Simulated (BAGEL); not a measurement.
# AlSiH3OF2 ((F)2Al-O-SiH3): HF/def2-SVP (density fitting with qzvpp-jkfit)

What is the energy change on altering one bond length of AlSiH3OF2 ((F)2Al-O-SiH3) at HF/def2-SVP (density fitting with qzvpp-jkfit)? 

The calculation is run with BAGEL 1.2.2.

5 further runs of the same task are left out: 4 that didn't finish, 1 set aside as unsound or not needed. Runs told in other sessions of the task aren't counted.

### 1 The system as given

AlSiH3OF2 has 8 atoms, charge 0, and is taken as a singlet. The shape comes from GFN2-xTB, which is rough for such elements, and wasn't checked as a minimum.

Bond lengths: Al1–F2 1.640 Å, Al1–F3 1.640 Å, Al1–O4 1.649 Å, O4–Si5 1.642 Å, Si5–H6 1.462 Å, Si5–H7 1.463 Å, Si5–H8 1.462 Å. Angles: F2–Al1–F3 118.5°, F2–Al1–O4 120.7°, F3–Al1–O4 120.7°, Al1–O4–Si5 179.8°, O4–Si5–H6 105.8°, O4–Si5–H7 105.5°, O4–Si5–H8 105.8°, H6–Si5–H7 113.0°, H6–Si5–H8 112.9°, H7–Si5–H8 113.0°.

### 2 The energy at HF/def2-SVP (density fitting with qzvpp-jkfit)

File job.json:

```json
{ "bagel" : [

{
  "title" : "molecule",
  "basis" : "svp",
  "df_basis" : "qzvpp-jkfit",
  "angstrom" : true,
  "geometry" : [
    { "atom" : "Al", "xyz" : [    1.495790,    0.956600,   -0.227570 ] },
    { "atom" : "F", "xyz" : [    1.835730,    2.225000,    0.754630 ] },
    { "atom" : "F", "xyz" : [    2.556750,    0.583240,   -1.420950 ] },
    { "atom" : "O", "xyz" : [    0.117100,    0.076810,   -0.020430 ] },
    { "atom" : "Si", "xyz" : [   -1.254170,   -0.801120,    0.189990 ] },
    { "atom" : "H", "xyz" : [   -2.235910,    0.123040,    0.755820 ] },
    { "atom" : "H", "xyz" : [   -0.889730,   -1.880370,    1.107910 ] },
    { "atom" : "H", "xyz" : [   -1.625560,   -1.283200,   -1.139400 ] }
  ]
},
{ "title" : "hf", "charge" : 0 },
{ "title" : "print", "file" : "orbitals.molden", "orbitals" : true }

]}
```

Launch:

```
BAGEL_NUM_THREADS=1 BAGEL job.json > job.out
```

The log of the run:

```text
* using 1 threads per process

  ===============================================================
  ===============================================================

  *** Geometry ***

  { "atom" : "Al", "xyz" : [      2.826633,      1.807712,     -0.430045 ] },
  { "atom" : "F", "xyz" : [      3.469027,      4.204641,      1.426044 ] },
  { "atom" : "F", "xyz" : [      4.831557,      1.102164,     -2.685206 ] },
  { "atom" : "O", "xyz" : [      0.221287,      0.145150,     -0.038607 ] },
  { "atom" : "Si", "xyz" : [     -2.370038,     -1.513897,      0.359029 ] },
  { "atom" : "H", "xyz" : [     -4.225258,      0.232512,      1.428293 ] },
  { "atom" : "H", "xyz" : [     -1.681346,     -3.553384,      2.093646 ] },
  { "atom" : "H", "xyz" : [     -3.071863,     -2.424897,     -2.153154 ] },

  Number of auxiliary basis functions:      541

  Since a DF basis is specified, we compute 2- and 3-index integrals:
    o Being stored without compression. Storage requirement is 0.037 GB

  Number of basis functions:       93
  Number of electrons      :       56

    * METHOD: MOLECULE                             0.25

  *** RHF ***

  === Nuclear Repulsion ===
   278.7169922346

      * DIIS with orbital gradients will be used.

  === RHF iteration (svp) ===
      0       -805.84646134          0.02273582           0.09
      1       -806.06125031          0.01534188           0.09
      2       -806.20174439          0.00094397           0.09
      3       -806.20264427          0.00037834           0.09
      4       -806.20273861          0.00007798           0.09
      5       -806.20274505          0.00001605           0.10
      6       -806.20274540          0.00000445           0.09
      7       -806.20274543          0.00000094           0.09
      8       -806.20274543          0.00000020           0.09
      9       -806.20274543          0.00000005           0.09
     10       -806.20274543          0.00000002           0.09
     11       -806.20274543          0.00000001           0.09
    * SCF iteration converged.

    * Permanent dipole moment:
           (    0.690882,     0.439575,    -0.103756) a.u.

    * METHOD: HF                                   1.29

    * METHOD: PRINT                                0.02

  ===============================================================
```

Run time: 1.8 s. Hardware: 1 thread of Arm Neoverse V2, shared host; peak memory 0.15 GiB.

### 3 The distorted shape, same level

File calc.json:

```json
{ "bagel": [

{
  "title": "molecule",
  "basis": "svp",
  "df_basis": "qzvpp-jkfit",
  "angstrom": "true",
  "geometry": [
    { "atom": "Al", "xyz": [    1.087857,   -0.565500,   -1.406225 ] },
    { "atom": "F", "xyz": [    1.835730,    2.225000,    0.754630 ] },
    { "atom": "F", "xyz": [    2.148817,   -0.938860,   -2.599605 ] },
    { "atom": "O", "xyz": [   -0.290833,   -1.445290,   -1.199085 ] },
    { "atom": "Si", "xyz": [   -1.662103,   -2.323220,   -0.988665 ] },
    { "atom": "H", "xyz": [   -2.643843,   -1.399060,   -0.422835 ] },
    { "atom": "H", "xyz": [   -1.297663,   -3.402470,   -0.070745 ] },
    { "atom": "H", "xyz": [   -2.033493,   -2.805300,   -2.318055 ] }
  ]
},
{
  "title": "hf"
},
{
  "title": "print",
  "file": "orbitals.molden",
  "orbitals": "true"
}

]}
```

Launch:

```
BAGEL_NUM_THREADS=1 BAGEL calc.json > calc.out
```

The log of the run:

```text
* using 1 threads per process

  ===============================================================
  ===============================================================

  *** Geometry ***

  { "atom" : "Al", "xyz" : [      2.055752,     -1.068640,     -2.657380 ] },
  { "atom" : "F", "xyz" : [      3.469027,      4.204641,      1.426044 ] },
  { "atom" : "F", "xyz" : [      4.060676,     -1.774188,     -4.912541 ] },
  { "atom" : "O", "xyz" : [     -0.549595,     -2.731202,     -2.265942 ] },
  { "atom" : "Si", "xyz" : [     -3.140919,     -4.390250,     -1.868306 ] },
  { "atom" : "H", "xyz" : [     -4.996139,     -2.643840,     -0.799042 ] },
  { "atom" : "H", "xyz" : [     -2.452228,     -6.429736,     -0.133689 ] },
  { "atom" : "H", "xyz" : [     -3.842745,     -5.301249,     -4.380489 ] },

  Number of auxiliary basis functions:      541

  Since a DF basis is specified, we compute 2- and 3-index integrals:
    o Being stored without compression. Storage requirement is 0.037 GB

  Number of basis functions:       93
  Number of electrons      :       56

    * METHOD: MOLECULE                             0.25

  *** RHF ***

  === Nuclear Repulsion ===
   242.1668119182

      * DIIS with orbital gradients will be used.

  === RHF iteration (svp) ===
      0       -805.46344324          0.02311910           0.09
      1       -804.99275808          0.02880243           0.09
      2       -805.84517487          0.00827117           0.09
      3       -805.90970070          0.00163045           0.09
      4       -805.91322566          0.00034287           0.09
      5       -805.91349788          0.00018694           0.11
      6       -805.91353829          0.00011611           0.11
      7       -805.91355647          0.00002849           0.10
      8       -805.91355940          0.00001338           0.10
      9       -805.91356007          0.00000850           0.10
     10       -805.91356041          0.00000587           0.10
     11       -805.91356074          0.00000334           0.10
     12       -805.91356086          0.00000184           0.10
     13       -805.91356089          0.00000064           0.10
     14       -805.91356089          0.00000031           0.10
     15       -805.91356089          0.00000012           0.11
     16       -805.91356089          0.00000005           0.09
     17       -805.91356089          0.00000003           0.09
     18       -805.91356089          0.00000001           0.09
     19       -805.91356089          0.00000001           0.10
    * SCF iteration converged.

    * Permanent dipole moment:
           (    1.558336,     3.047013,     1.783861) a.u.

    * METHOD: HF                                   2.16

    * METHOD: PRINT                                0.02

  ===============================================================
```

Wall time 2.7 s (1 thread of Arm Neoverse V2, shared host); peak memory 0.15 GiB.

### 4 Results

Level: HF/def2-SVP (density fitting with qzvpp-jkfit).

| quantity | value |
| --- | --- |
| first shape: total energy | -806.20275 Eh |
| first shape: dipole moment | 2.10 D |
| first shape: HOMO energy | -12.78 eV |
| first shape: LUMO energy | 2.03 eV |
| first shape: HOMO–LUMO gap | 14.82 eV |
| distorted shape: total energy | -805.91356 Eh |
| distorted shape: dipole moment | 9.81 D |
| distorted shape: HOMO energy | -9.32 eV |
| distorted shape: LUMO energy | -2.50 eV |
| distorted shape: HOMO–LUMO gap | 6.82 eV |
| energy change with the Al1–F2 bond stretched from 1.640 to 3.608 Å | 7.869 eV |

In words: With the Al1–F2 bond stretched from 1.640 to 3.608 Å the energy rises by 7.87 eV (181 kcal/mol). The first shape isn't relaxed at this level, so the change isn't measured from a minimum. A restricted reference can't describe the breaking bond well at this length.
